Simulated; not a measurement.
# MnSbRh: the cost of one run

Computed with an electronic-structure code (reference: DFT r2SCAN, plane waves, PAW, scalar-relativistic, no spin polarisation, unless a step's input says otherwise).

### Step 1. Starting point

It takes space group P-62m (No. 189, hexagonal). Conventional cell: a = 6.846 Å, b = 6.846 Å, c = 3.923 Å, α = 90.00°, β = 90.00°, γ = 120.00°. Mn (site symmetry m2m) has 5 Sb at 2.84 to 2.88 Å and 6 Rh at 2.97 to 3.18 Å as nearest neighbours. Around Rh (site symmetry m2m) lie 4 Sb at 2.59 to 2.63 Å and 2 Mn at 2.97 Å. Sb (site symmetry -62m) is surrounded by 6 Rh at 2.63 Å and 3 Mn at 2.88 Å. Sb (site symmetry -6) is surrounded by 3 Rh at 2.59 Å and 6 Mn at 2.84 Å.

Coordinates:

```
CELL_PARAMETERS angstrom
6.84647 0.00000 0.00000
-3.42323 5.92922 0.00000
0.00000 0.00000 3.92283
ATOMIC_POSITIONS crystal
Mn 0.58000 0.00000 0.50000
Mn 0.42000 0.42000 0.50000
Mn 0.00000 0.58000 0.50000
Rh 0.25500 0.00000 0.00000
Rh 0.74500 0.74500 0.00000
Rh 0.00000 0.25500 0.00000
Sb 0.00000 0.00000 0.50000
Sb 0.33330 0.66670 0.00000
Sb 0.66670 0.33330 0.00000
```

### Step 2. The reference run

input.yaml reads:

```yaml
crystal:
  lattice:
    - [6.846471, 0.0, 0.0]
    - [-3.423235, 5.929221, 0.0]
    - [0.0, 0.0, 3.922831]
  atoms:
    - { symbol: Mn, position: [0.58, 0.0, 0.5] }
    - { symbol: Mn, position: [0.42, 0.42, 0.5] }
    - { symbol: Mn, position: [0.0, 0.58, 0.5] }
    - { symbol: Rh, position: [0.255, 0.0, 0.0] }
    - { symbol: Rh, position: [0.745, 0.745, 0.0] }
    - { symbol: Rh, position: [0.0, 0.255, 0.0] }
    - { symbol: Sb, position: [0.0, 0.0, 0.5] }
    - { symbol: Sb, position: [0.3333, 0.6667, 0.0] }
    - { symbol: Sb, position: [0.6667, 0.3333, 0.0] }
  symmetry: { tolerance: 0.0003 }
kpoints:
  mp_grid: { grid: [3, 3, 5], shift: [0, 0, 0] }
magnetization:
  spin_polarized: false
scf:
  occupations: { method: gaussian, width: 0.0563 }
hamiltonian:
  pseudopotentials: { kind: paw }
  xc: r2scan
basis:
  ecutwfc: 500
output:
  forces: true
  stress: true
  eigenvalues: true
```

Command:

```bash
> dft run input.yaml --threads 1 --pin off --max-ram 2560MiB --backend cpu --events-out ev --progress --plain --runs-dir out
```

**Question.** How long does this run take on 1 thread of Intel Xeon 6975P-C (Granite Rapids), shared host, and how much memory does it need?

About 25 s, with a peak of 0.79 GiB.
